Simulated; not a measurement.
# BAs (honeycomb monolayer type, one sheet): optics runs under varied settings

Which of these optics inputs for BAs (honeycomb monolayer type, one sheet) end well? Each is run as it stands.

Program: an electronic-structure code. Level of theory: plane waves, PAW; the settings change from run to run, as each input shows. These are calculated values, not measurements.

**1. Starting point**

The structure is hexagonal, space group P-6m2 (No. 187). Conventional cell: a = 3.366 Å, b = 3.366 Å, c = 24.600 Å, α = 90.00°, β = 90.00°, γ = 120.00°. Around B (site symmetry -6m2) lie 3 As at 1.94 Å. As (site symmetry -6m2) has 3 B at 1.94 Å as nearest neighbours.

Coordinates:

```
B As
1.0
     3.36571    0.00000    0.00000
    -1.68285    2.91479    0.00000
     0.00000    0.00000   24.60000
B As
1 1
Direct
  0.33333 0.66667 0.33333
  0.66667 0.33333 0.33334
```

The cell was relaxed beforehand with r2SCAN; those runs aren't shown. The cell holds one sheet and vacuum, and is periodic in the plane alone; ε, where given, is a mean over the whole height of the cell, so ε₂ and ε₁ − 1 scale inversely with that height and aren't the sheet's own values.

For scale, an earlier run with the standard settings (PBE, 6×6×1, gaussian width 0.1 eV, scissors 0 eV) gave ε∞ 4.10 (xx, yy), 1.39 (zz); tallest peak of ε₂: 5.7 at 6.15 eV.

**2. Try 1**

input.yaml

```yaml
crystal:
  lattice:
    - [3.3657076161, 0.0, 0.0]
    - [-1.6828538081, 2.9147882972, 0.0]
    - [0.0, 0.0, 24.6]
  atoms:
    - { symbol: B, position: [0.3333333333, 0.6666666667, 0.3333308582] }
    - { symbol: As, position: [0.6666666667, 0.3333333333, 0.3333358084] }
  periodic: [true, true, false]
kpoints:
  mp_grid: { grid: [6, 6, 1] }
hamiltonian:
  xc: r2scan
scf:
  occupations: { method: fixed }
output:
  optics:
    e_range: [2, 30]
    de: 40
    sigma: 0.05
    scissors: 0.3
    scheme: gaussian
    bands: auto
```

The run is started by

```bash
$ dft run input.yaml --threads 2 --pin off --max-ram 20275MiB --backend cpu --events-out ev --progress --plain --runs-dir out
```

What it wrote:

```text
Warning: the atoms were moved onto the symmetric positions of the space group found under crystal.symmetry.tolerance 1.0e-5 (fractional; no operation is sought that the atoms, as they stand in a round, miss by more than twice it, and no atom is moved by as much as it), and the run uses the moved positions. Before a round's move an operation carried an atom to 1.22e-4 Å from where it should land, the largest such distance. Atom 0 (counting from 0) moved farthest, by 6.09e-5 Å; the longest move in fractions of the cell, of whichever atom, is 0.24 of the tolerance, in 1 round. To run the atoms as typed, lower crystal.symmetry.tolerance until the operations that they miss are no longer found, or set crystal.symmetry.detect: false (a key that needs symmetry detection or time reversal refuses this as the deck is read). The positions used, in the order of the run's atom list: position: [0.3333333333333333, 0.6666666666666666, 0.3333333333333333]; position: [0.6666666666666666, 0.3333333333333333, 0.3333333333333333]; The lattice was moved too: crystal.lattice keeps the space group found at crystal.symmetry.tolerance 1.0e-5 only nearly: the operation that it misses by the most changes a squared length by the fraction 4.89e-11. The run uses the lattice that is a stretch of the typed one, with no rotation, onto the one that keeps every operation to a double's rounding (on a very oblique basis the stretch itself rounds by more); the deck's lattice vector that moved farthest moved by 4.22e-11 Å. To run the lattice as typed, set crystal.symmetry.detect: false, as for the atoms. crystal.lattice made exact, in Å and degrees: [[3.3657076160691908, 2.8867590465218246e-11, 0.0], [-1.6828538080595954, 2.9147882972122474, 0.0], [0.0, 0.0, 24.6]]. Pasted over the deck's crystal.lattice, beside positions in fractional coordinates, it runs the same cell (given as lengths and angles, that cell in the form's own orientation, a rigid turn of the misfit's size from the one run here, for which a checkpoint.post_process_only pass over this run's state can be refused: where this run relaxes nothing, give such a pass this deck's own crystal.lattice, as typed; behind a relaxation, as crystal.lattice, the state's own cell, identity.cell in its checkpoint.json), and a matrix so pasted ends this notice, except on a very skew basis of the lattice, where the rounding of the pasted numbers themselves can read as a misfit: the cell is then moved again, and that move is told again. The lattice as run is in this notice's lattice.as_run_ang field (Run.prep()["deck_notices"] in Python, the deck_notice line of an events file, deck_notices of dft run --dry-run=json, or deck_notices in record.json in the deck's checkpoint.write directory).
Engine: dft, x86_64-unknown-linux-gnu
Pseudopotentials: kind: paw
Pseudopotential: B, paw, valence charge 3, recommended cutoff 500 eV (meta_gga), B.paw
Pseudopotential: As, paw, valence charge 15, recommended cutoff 500 eV (meta_gga), As.paw
Functional definition: r2SCAN
  parameter k0 = 0.174
  parameter k1 = 0.065
  parameter a1 = 4.9479
  exchange = r2scan_x(k0 = k0, k1 = k1, a1 = a1)
  correlation = r2scan_c
Crystal: 2 atoms, lattice volume = 241.334 Å³
Basis set: ecut = 500 eV, 6113 PW (Γ), exchange–correlation on 100×100×720 points (64 copies of the dense FFT grid, shifted against one another)
Bands: 13, of which v1, the nominal top of the filled ones, is band 9 counted from 1 (8 counted from 0)
Symmetry: 12 space group operations
Space group: P-6m2 (ITA 187), of the structure as read, at distance tolerance 6.2e-5 Å
k-points: 7 of 36 (time reversal used)
Non-local potential: B, projectors of the file, l = 0: 2, l = 1: 2, l = 2: 1
Non-local potential: As, projectors of the file, l = 0: 2, l = 1: 2, l = 2: 3, l = 3: 1
PAW form: soft (Blöchl's): semilocal exchange-correlation on the pseudo side does not see the compensation charge
PAW frozen core: B, regenerated for the run's functional (the file was generated under x = pbe(κ = 0.804, μ = 0.2195149727645171), c = pbe(β = 0.06672455060314922))
PAW frozen core: As, regenerated for the run's functional (the file was generated under x = pbe(κ = 0.804, μ = 0.2195149727645171), c = pbe(β = 0.06672455060314922))
PAW one-centre angular grid: B, 302 points (default); XC on 160 Gauss nodes
PAW one-centre angular grid: As, 590 points (default); XC on 160 Gauss nodes
Initial density: superposition of atomic densities (neutral atoms: chi_scale 0, normalization atom), corrected by the library's trained network
Initial wavefunctions: pseudopotential atomic-orbital guess
Functional: x = r2scan, c = r2scan; τ floored in thin density (d = 2e-4 eV/Å³)
SCF iter   1: F=—  HF=-5020.469836 eV  |F-HF|=—  |Δ(HF+E_count)|=         —  Δρ=2.32e-3  dr2=1.64e-2  dr2_τ=9.08e-2  ethr=1.77e-3  ⟨swp⟩=6.1  Hψ=529  notcnv=0  defer=11
preconditioner: auto → none  [insulator: Δε(μ)=1.044 eV  Ē_g=11.674 eV  n_scr=12 (ndim 8)  ℏωp=6.8 eV  f_vac=0.815  ε∞_Penn≈1.3]
SCF iter   2: F=—  HF=-5020.488332 eV  |F-HF|=—  |Δ(HF+E_count)|=   1.85e-2  Δρ=9.60e-4  dr2=1.28e-3  dr2_τ=2.12e-4  ethr=9.10e-5  ⟨swp⟩=4.0  Hψ=275  notcnv=0  defer=14
SCF iter   3: F=—  HF=-5020.489132 eV  |F-HF|=—  |Δ(HF+E_count)|=   8.00e-4  Δρ=5.16e-4  dr2=2.97e-4  dr2_τ=5.86e-6  ethr=7.10e-6  ⟨swp⟩=4.4  Hψ=214  notcnv=0  defer=14
SCF iter   4: F=—  HF=-5020.489983 eV  |F-HF|=—  |Δ(HF+E_count)|=   8.51e-4  Δρ=8.97e-5  dr2=1.06e-5  dr2_τ=7.52e-7  ethr=1.65e-6  ⟨swp⟩=3.6  Hψ=162  notcnv=0  defer=14
SCF iter   5: F=—  HF=-5020.490050 eV  |F-HF|=—  |Δ(HF+E_count)|=   6.67e-5  Δρ=1.31e-5  dr2=2.37e-7  dr2_τ=7.27e-9  ethr=5.89e-8  ⟨swp⟩=3.9  Hψ=188  notcnv=0  defer=14
SCF iter   6: F=—  HF=-5020.490057 eV  |F-HF|=—  |Δ(HF+E_count)|=   7.31e-6  Δρ=6.16e-6  dr2=1.11e-7  dr2_τ=4.43e-9  ethr=1.32e-9  ⟨swp⟩=3.0  Hψ=184  notcnv=0  defer=14
SCF iter   7: F=—  HF=-5020.490057 eV  |F-HF|=—  |Δ(HF+E_count)|=   1.31e-9  Δρ=1.73e-6  dr2=7.77e-9  dr2_τ=2.18e-10  ethr=6.16e-10  ⟨swp⟩=2.1  Hψ=123  notcnv=0  defer=14
SCF iter   8: F=—  HF=-5020.490057 eV  |F-HF|=—  |Δ(HF+E_count)|=  5.87e-10  Δρ=1.95e-7  dr2=1.09e-10  dr2_τ=4.27e-12  ethr=4.32e-11  ⟨swp⟩=3.1  Hψ=136  notcnv=0  defer=14
SCF iter   9: F=—  HF=-5020.490057 eV  |F-HF|=—  |Δ(HF+E_count)|=  1.08e-10  Δρ=8.69e-8  dr2=1.82e-11  dr2_τ=5.38e-13  ethr=1.00e-12  ⟨swp⟩=14.1  Hψ=597  notcnv=0
SCF iter  10: F=-5020.490057 eV  HF=-5020.490057 eV  |F-HF|=9.09e-13  |Δ(HF+E_count)|=  1.18e-11  Δρ=1.94e-8  dr2=1.03e-12  dr2_τ=3.33e-15  ethr=1.00e-12  ⟨swp⟩=3.3  Hψ=208  notcnv=0
SCF 1 converged in 10 iterations: F = -5020.490057 eV  dr2 = 1.03e-12
NSCF: frozen V_eff on 7 k-points
Optics k sum: 0 of 7 k-points
[...]
NSCF: frozen V_eff on 1 k-points
NSCF: frozen V_eff on 1 k-points
NSCF: frozen V_eff on 1 k-points
SCF converged after 10 iterations
Free energy (F): -5020.490057 eV
Harris-Foulkes:  -5020.490057 eV  (|F-HF|=9.09e-13)
Internal energy: -5020.490057 eV  (E = F + TS)
E sigma→0 (E₀):  -5020.490057 eV
Fermi energy:    -5.089527 eV
--- Per-component energies (eV) ---
  E_band       = -504.372312
  E_kinetic    = 149.277517
  E_local      = -18426.175115  (includes V_loc(G=0)·N_el)
  E_nonlocal   = -657.349431
  E_hartree    = 9165.962030
  E_xc         = -104.052797
  E_vxc        = -123.826058  (∫ρ·V_xc dr)
  E_paw        = -1929.032559  (= ΣΔE_a)
  E_vpaw       = 215.183923  (= ΣTr[D̂ρ^β])
  E_aug_tail   = -0.000008  (compensation charges beyond the density's cutoff)
  E_vtau       = 6.592806  (kinetic-family band-sum trace: ∫τ·v_τ [+ j·A + Jᵃ·Aᵃ] dr)
  E_ewald      = 6782.356158
  E_core_change = -1.475850  (= ΣΔE_core)
  E_smearing   = -0.000000  (= −TS)
  E_closure    = 0.000000  (closes the sum)
  Σ components = -5020.490057   (vs F -5020.490057, Δ=0.00e0)
--- Band table (eV; the first three rows and the last of 7) ---
  k-point 0: bands = ["-41.2946", "-41.2946", "-41.2859", "-41.2517", "-41.2517", "-19.6387", "-9.2516", "-6.6445", "-6.6445", "-1.0141 (-1.0143°)", "-0.6061 (-0.6064°)", "0.0210", "0.1052"]
  k-point 1: bands = ["-41.2940", "-41.2900", "-41.2836", "-41.2532", "-41.2521", "-19.2281", "-8.7877", "-8.7685", "-7.3946", "-0.9890 (-0.9890°)", "-0.4374 (-0.4377°)", "0.4998", "0.9997"]
  k-point 2: bands = ["-41.2939", "-41.2809", "-41.2778", "-41.2561", "-41.2527", "-18.0760", "-11.9759", "-8.4462", "-7.4720", "-1.8622", "-1.4115", "0.9945", "1.9699"]
  k-point 6: bands = ["-41.2845", "-41.2798", "-41.2769", "-41.2563", "-41.2551", "-16.4480", "-13.5038", "-11.3780", "-5.0895", "-4.1190", "1.8115", "2.1741", "4.0739"]
  ° read free of the cell's end (the report's vacuum.weakly_bound_levels)
```

It took 28 s on 2 threads of AMD EPYC 7R13 (Zen 3), shared host; peak memory 1.2 GiB.

**Diagnosis.** The run ended without an error, but left no usable result. The energy step is wider than the whole range. To mend it, take a step of about 0.05 eV.

**3. Try 2**

Changes to input.yaml since step 2:

```diff
@@ -10,5 +10,5 @@
 kpoints:
-  mp_grid: { grid: [6, 6, 1] }
+  mp_grid: { grid: [1, 1, 1] }
 hamiltonian:
-  xc: r2scan
+  xc: pbe
 scf:
@@ -17,7 +17,7 @@
   optics:
-    e_range: [2, 30]
-    de: 40
+    e_range: [0.5, 20]
+    de: 0.1
     sigma: 0.05
-    scissors: 0.3
-    scheme: gaussian
+    scissors: 1.0
+    scheme: fermi_dirac
     bands: auto
```

The run is started by

```bash
$ dft run input.yaml --threads 2 --pin off --max-ram 20275MiB --backend cpu --events-out ev --progress --plain --runs-dir out
```

What it wrote:

```text
Warning: the atoms were moved onto the symmetric positions of the space group found under crystal.symmetry.tolerance 1.0e-5 (fractional; no operation is sought that the atoms, as they stand in a round, miss by more than twice it, and no atom is moved by as much as it), and the run uses the moved positions. Before a round's move an operation carried an atom to 1.22e-4 Å from where it should land, the largest such distance. Atom 0 (counting from 0) moved farthest, by 6.09e-5 Å; the longest move in fractions of the cell, of whichever atom, is 0.24 of the tolerance, in 1 round. To run the atoms as typed, lower crystal.symmetry.tolerance until the operations that they miss are no longer found, or set crystal.symmetry.detect: false (a key that needs symmetry detection or time reversal refuses this as the deck is read). The positions used, in the order of the run's atom list: position: [0.3333333333333333, 0.6666666666666666, 0.3333333333333333]; position: [0.6666666666666666, 0.3333333333333333, 0.3333333333333333]; The lattice was moved too: crystal.lattice keeps the space group found at crystal.symmetry.tolerance 1.0e-5 only nearly: the operation that it misses by the most changes a squared length by the fraction 4.89e-11. The run uses the lattice that is a stretch of the typed one, with no rotation, onto the one that keeps every operation to a double's rounding (on a very oblique basis the stretch itself rounds by more); the deck's lattice vector that moved farthest moved by 4.22e-11 Å. To run the lattice as typed, set crystal.symmetry.detect: false, as for the atoms. crystal.lattice made exact, in Å and degrees: [[3.3657076160691908, 2.8867590465218246e-11, 0.0], [-1.6828538080595954, 2.9147882972122474, 0.0], [0.0, 0.0, 24.6]]. Pasted over the deck's crystal.lattice, beside positions in fractional coordinates, it runs the same cell (given as lengths and angles, that cell in the form's own orientation, a rigid turn of the misfit's size from the one run here, for which a checkpoint.post_process_only pass over this run's state can be refused: where this run relaxes nothing, give such a pass this deck's own crystal.lattice, as typed; behind a relaxation, as crystal.lattice, the state's own cell, identity.cell in its checkpoint.json), and a matrix so pasted ends this notice, except on a very skew basis of the lattice, where the rounding of the pasted numbers themselves can read as a misfit: the cell is then moved again, and that move is told again. The lattice as run is in this notice's lattice.as_run_ang field (Run.prep()["deck_notices"] in Python, the deck_notice line of an events file, deck_notices of dft run --dry-run=json, or deck_notices in record.json in the deck's checkpoint.write directory).
[... 2 set-up lines as earlier in the session ...]
Pseudopotential: B, paw, valence charge 3, recommended cutoff 420 eV (normal), B.paw
Pseudopotential: As, paw, valence charge 15, recommended cutoff 420 eV (normal), As.paw
Functional definition: PBE
  parameter kappa = 0.804
  parameter beta = 0.06672455060314922
  exchange = pbe_x(kappa = kappa, mu = beta*pi^2/3)
  correlation = pbe_c(beta = beta)
Crystal: 2 atoms, lattice volume = 241.334 Å³
Basis set: ecut = 420 eV, 4751 PW (Γ)
Bands: 13, of which v1, the nominal top of the filled ones, is band 9 counted from 1 (8 counted from 0)
[... 2 set-up lines as earlier in the session ...]
k-points: 1
[... 3 set-up lines as earlier in the session ...]
PAW one-centre angular grid: B, 110 points (default); XC on 64 Gauss nodes
PAW one-centre angular grid: As, 590 points (default); XC on 64 Gauss nodes
[... 2 set-up lines as earlier in the session ...]
Functional: x = pbe(κ = 0.804, μ = 0.2195149727645171), c = pbe(β = 0.06672455060314922)
SCF iter   1: F=—  HF=-5004.424802 eV  |F-HF|=—  |Δ(HF+E_count)|=         —  Δρ=2.14e-2  dr2=9.03e-1  ethr=1.77e-3  ⟨swp⟩=6.0  Hψ=74  notcnv=0
preconditioner: auto → none  [insulator: Δε(μ)=5.089 eV  Ē_g=9.457 eV  n_scr=12 (ndim 8)  ℏωp=6.8 eV  f_vac=0.815  ε∞_Penn≈1.5]
SCF iter   2: F=—  HF=-5004.229576 eV  |F-HF|=—  |Δ(HF+E_count)|=   1.95e-1  Δρ=9.26e-3  dr2=1.57e-1  ethr=1.77e-3  ⟨swp⟩=2.0  Hψ=28  notcnv=0  defer=2
SCF iter   3: F=—  HF=-5004.216865 eV  |F-HF|=—  |Δ(HF+E_count)|=   1.27e-2  Δρ=4.12e-3  dr2=2.60e-2  ethr=8.72e-4  ⟨swp⟩=4.0  Hψ=24  notcnv=0  defer=2
SCF iter   4: F=—  HF=-5004.216683 eV  |F-HF|=—  |Δ(HF+E_count)|=   1.82e-4  Δρ=5.33e-4  dr2=5.92e-4  ethr=1.45e-4  ⟨swp⟩=3.0  Hψ=21  notcnv=0  defer=2
SCF iter   5: F=—  HF=-5004.216770 eV  |F-HF|=—  |Δ(HF+E_count)|=   8.67e-5  Δρ=1.48e-4  dr2=2.50e-5  ethr=3.29e-6  ⟨swp⟩=3.0  Hψ=28  notcnv=0  defer=2
SCF iter   6: F=—  HF=-5004.216789 eV  |F-HF|=—  |Δ(HF+E_count)|=   1.88e-5  Δρ=3.34e-5  dr2=3.21e-6  ethr=1.39e-7  ⟨swp⟩=3.0  Hψ=21  notcnv=0  defer=2
SCF iter   7: F=—  HF=-5004.216785 eV  |F-HF|=—  |Δ(HF+E_count)|=   3.40e-6  Δρ=5.40e-6  dr2=6.98e-8  ethr=1.78e-8  ⟨swp⟩=3.0  Hψ=21  notcnv=0  defer=2
SCF iter   8: F=—  HF=-5004.216788 eV  |F-HF|=—  |Δ(HF+E_count)|=   2.71e-6  Δρ=3.96e-7  dr2=3.26e-10  ethr=3.88e-10  ⟨swp⟩=3.0  Hψ=26  notcnv=0  defer=2
SCF iter   9: F=—  HF=-5004.216788 eV  |F-HF|=—  |Δ(HF+E_count)|=  1.50e-10  Δρ=1.82e-7  dr2=8.50e-11  ethr=1.81e-12  ⟨swp⟩=3.0  Hψ=25  notcnv=0  defer=2
SCF iter  10: F=-5004.216788 eV  HF=-5004.216788 eV  |F-HF|=2.00e-11  |Δ(HF+E_count)|=  4.55e-12  Δρ=1.63e-8  dr2=1.23e-12  ethr=1.00e-12  ⟨swp⟩=10.0  Hψ=78  notcnv=0
SCF 1 converged in 10 iterations: F = -5004.216788 eV  dr2 = 1.23e-12
NSCF: frozen V_eff on 1 k-points
Optics k sum: 0 of 1 k-points
[...]
NSCF: frozen V_eff on 1 k-points
Optics k sum: 0 of 1 k-points
[...]
NSCF: frozen V_eff on 1 k-points
Optics k sum: 0 of 1 k-points
[...]
WARN: output.optics: on 27 of the rows wanted, those up to 24.795 eV, the energy-loss function is not bounded in the bands left out, and is left empty along some axis. In full: what the bands over the 94 summed would add to eps1, eps2 and the energy-loss function is held between a lower and an upper bound (11 Lanczos steps). eps1, eps2 and their loss function (loss_summed_bands) are given on every row as the summed bands alone make them. Along an axis, on a row where the two bounds hold the loss function to about 1 % of the greater of itself and 0.5 % of |1/eps|, its cell (loss_completed) is given, with the completed eps1 and eps2 that it is formed of (a cell that is left empty reads nan in the table and null in the record). The two bounds hold it so along every axis on 169 of the 196 rows up to 20.000 eV; on the other 27, the lowest at 9.700 eV, those cells are left empty along some axis; the steps ended with no row wanted left that a further step could bound, as where the summed bands' own error is too great, or, of a sum inside the cells of its k-points, where these part, or are assumed to part, too far in what the bands left out add (a denser output.optics.nscf_kmesh narrows that). The run works to bound the rows up to 24.795 eV and no higher ones: a peak of the loss function over that energy may be left empty with no warning. To have the run work for it, set output.optics.bands.spectra_wanted_up_to to a higher energy. To bound the rows up to 24.795 eV, whichever of them the table shows (the first pass's bands fell short of that, or broke a premise of the two bounds), the run solved the spectra's band pass at 94, 104 and 115 bands: the last pass reached no higher than the one whose spectra are given, or its own could not be completed for a cause that more bands do not mend, so that they are dropped. perfect_screening_sum, loss_f_sum_n_eff and, beside carriers, perfect_screening_limit are those of loss_summed_bands: over the bounded function the two sums would run over rows that are not all bounded, and lack what the bands left out lay past the top of the energy grid. Bounded is said of the bands left out alone, which are those that the basis at basis.ecutwfc holds: it says nothing of that cutoff, of the k-point mesh, of what the sum inside its cells errs by (eps2_relative_error), of the factors of all_electron_strengths, nor of how far the SCF is converged. The bands left out are taken at the k-points, and what their mean over the points' cells stands off that by is in neither bound: what is assumed of it, which the test of a row counts in, is 0.49 % of |eps| at the most among the values given; a lone k-point or star has no spread of its own, and two or three are taken to part by no less than one; an output.optics.nscf_kmesh whose points fall into four stars or more gives its own (unshifted, two points a side of a simple cubic cell, which gave two of 64 atoms their empty rows back, and three of a face- or body-centred one)
SCF converged after 10 iterations
Free energy (F): -5004.216788 eV
Harris-Foulkes:  -5004.216788 eV  (|F-HF|=2.00e-11)
Internal energy: -5004.216788 eV  (E = F + TS)
E sigma→0 (E₀):  -5004.216788 eV
Fermi energy:    -5.845963 eV
--- Per-component energies (eV) ---
  E_band       = -478.850755
  E_kinetic    = 164.785790
  E_local      = -18436.425433  (includes V_loc(G=0)·N_el)
  E_nonlocal   = -659.880725
  E_hartree    = 9173.608872
  E_xc         = -109.036903
  E_vxc        = -114.583334  (∫ρ·V_xc dr)
  E_paw        = -1919.624548  (= ΣΔE_a)
  E_vpaw       = 220.035098  (= ΣTr[D̂ρ^β])
  E_aug_tail   = 0.000002  (compensation charges beyond the density's cutoff)
  E_ewald      = 6782.356158
  E_smearing   = -0.000000  (= −TS)
  E_closure    = 0.000000  (closes the sum)
  Σ components = -5004.216788   (vs F -5004.216788, Δ=0.00e0)
--- Band table (eV) ---
  k-point 0: bands = ["-40.2587", "-40.1506", "-40.1506", "-39.9468", "-39.9468", "-18.4806", "-8.7992", "-5.8460", "-5.8460", "-1.3885 (-1.3886°)", "-0.4577 (-0.4577°)", "-0.3230", "0.2737"]
  ° read free of the cell's end (the report's vacuum.weakly_bound_levels)
```

Wall time 20 s (2 threads of AMD EPYC 7R13 (Zen 3), shared host); peak memory 0.89 GiB.

optics.tsv begins:

```
# eps_inf(xx yy zz) = 2.597298 2.597298 1.376214
# eps_inf_bands = all
# eps_inf_summed_bands(xx yy zz) = 2.592307 2.592307 1.371484
# eps_inf_completed(xx yy zz) = 2.597298 2.597298 1.376214
# eps2_relative_error = 0.2243
# eps_inf_relative_error = 0.0297
# f_sum_n_eff(xx yy zz) = 9.183175 9.183175 8.900188 of n_electrons = 18.000000
# n_bands = 94
# n_bands_set_by = photon_energy
# valid_up_to_ev = 24.211153
# least_direct_gap_ev = 4.457426e0 at k(fractional) = 0.000000 0.000000 0.000000, k_point = 0, channel = 0, bands = 8 9 (counted from 0)
```

The dielectric function from optics.tsv (yy equals xx), one row in 12 (narrow peaks fall between the rows):

```
E (eV)  ε₂ xx  ε₂ zz  ε₁ xx  ε₁ zz
  1.60   0.00   0.00   3.08   1.38
  2.80   1.96   0.00   2.92   1.40
  4.00   1.31   0.00   0.09   1.45
  5.20   0.23   0.00   1.33   1.52
  6.40   0.49   0.01   3.42   1.68
  7.60   1.87   0.04  -0.44   2.15
  8.80   0.85   2.12  -0.02   0.02
 10.00   0.40   0.59   0.23   1.61
 11.20   0.24   0.11   0.44   0.54
 12.40   0.15   0.41   0.55   1.14
 13.60   0.11   0.45   0.64   0.71
 14.80   0.08   0.22   0.73   0.74
 16.00   0.07   0.48   0.76   0.70
 17.20   0.06   0.14   0.77   0.69
 18.40   0.04   0.06   0.82   0.80
 19.60   0.03   0.07   0.84   0.82
```

Tallest peaks of ε₂ (mean of the periodic axes): 2.4 at 2.40 eV, 3.6 at 3.60 eV, 4.9 at 7.10 eV. The program's own estimate of the error of ε₂ is over 5 %, so the mesh doesn't settle this spectrum.

**Diagnosis.** No error, yet the numbers are spoiled by the input. The mesh is a single k point. To mend it, use a mesh like that of the sound run.

[end of part 1 of 2]
